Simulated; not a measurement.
Run this with the DFT code, driven from Python and show what comes out.

The script, `al2fh4n.py`:
```python
# -*- coding: utf-8 -*-
from dataclasses import dataclass
import logging
import sys

import dft as az
from ase import Atoms

logging.basicConfig(stream=sys.stdout, format="%(levelname)s:%(name)s:%(message)s")
log = logging.getLogger("calc")
log.setLevel(logging.INFO)


@dataclass(frozen=True)
class RunConfig:
    basis: str = "6-31G*"
    xc: str = "pbe0"
    vdw: str = "d4"
    fmax: float = 0.02


settings = RunConfig()

atoms = Atoms(["F", "Al", "N", "Al", "H", "H", "H", "H"], positions=[
    [-2.6921, -1.2898, 0.5973],
    [-1.2138, -0.3086, 0.7192],
    [-0.5192, 0.5643, -0.8338],
    [1.4376, 0.1018, -0.8916],
    [-0.548, -0.0686, 2.136],
    [-0.5246, 1.6051, -0.6326],
    [2.3647, 0.704, 0.2238],
    [1.7875, -1.3653, -1.3741],
])

first = (
    az.Crystal.molecule_from_ase(atoms).calculation()
    .basis(gaussian=settings.basis)
    .functional(settings.xc, dispersion=settings.vdw)
    .relax(force_tolerance=settings.fmax, max_steps=80)
)
atoms.positions = first.run().report["positions_ang"]

start = atoms.get_dihedral(3, 2, 1, 0)
energies = {}
for turn in range(0, 360, 30):
    turned = atoms.copy()
    turned.set_dihedral(3, 2, 1, 0, start + turn, indices=[0, 1, 4])
    setup = (
        az.Crystal.molecule_from_ase(turned).calculation()
        .basis(gaussian=settings.basis)
        .functional(settings.xc, dispersion=settings.vdw)
    )
    energies[round((start + turn) % 360)] = setup.run().report["free_energy_ev"]
floor = min(energies.values())
log.info("dihedral Al3-N2-Al1-F0 (deg)   E - E(min) (kcal/mol)")
for angle, e in sorted(energies.items()):
    log.info(f"{angle:8d} {23.060548 * (e - floor):14.3f}  " + "#" * int(30 * (e - floor) / max(max(energies.values()) - floor, 1e-9)))
```

```console
$ python al2fh4n.py
INFO:calc:dihedral Al3-N2-Al1-F0 (deg)   E - E(min) (kcal/mol)
INFO:calc:       0          0.802  ####
INFO:calc:      30          1.954  ##########
INFO:calc:      60          4.379  #######################
INFO:calc:      90          5.542  #############################
INFO:calc:     120          4.003  #####################
INFO:calc:     150          1.293  ######
INFO:calc:     180          0.000
INFO:calc:     210          1.298  #######
INFO:calc:     240          4.009  #####################
INFO:calc:     270          5.542  ##############################
INFO:calc:     300          4.374  #######################
INFO:calc:     330          1.948  ##########
```

The scan is rigid and the energies are electronic, in a modest basis. With rigid groups the curve can differ much from the relaxed path, the start wasn't checked as a minimum of this torsion, and equivalent turns needn't return to the same energy. It ran for 2.4 min on 1 thread of Intel(R) Xeon(R) Platinum 8259CL CPU @ 2.50GHz (Skylake/Cascade Lake) (shared host), peak memory 0.23 GiB.
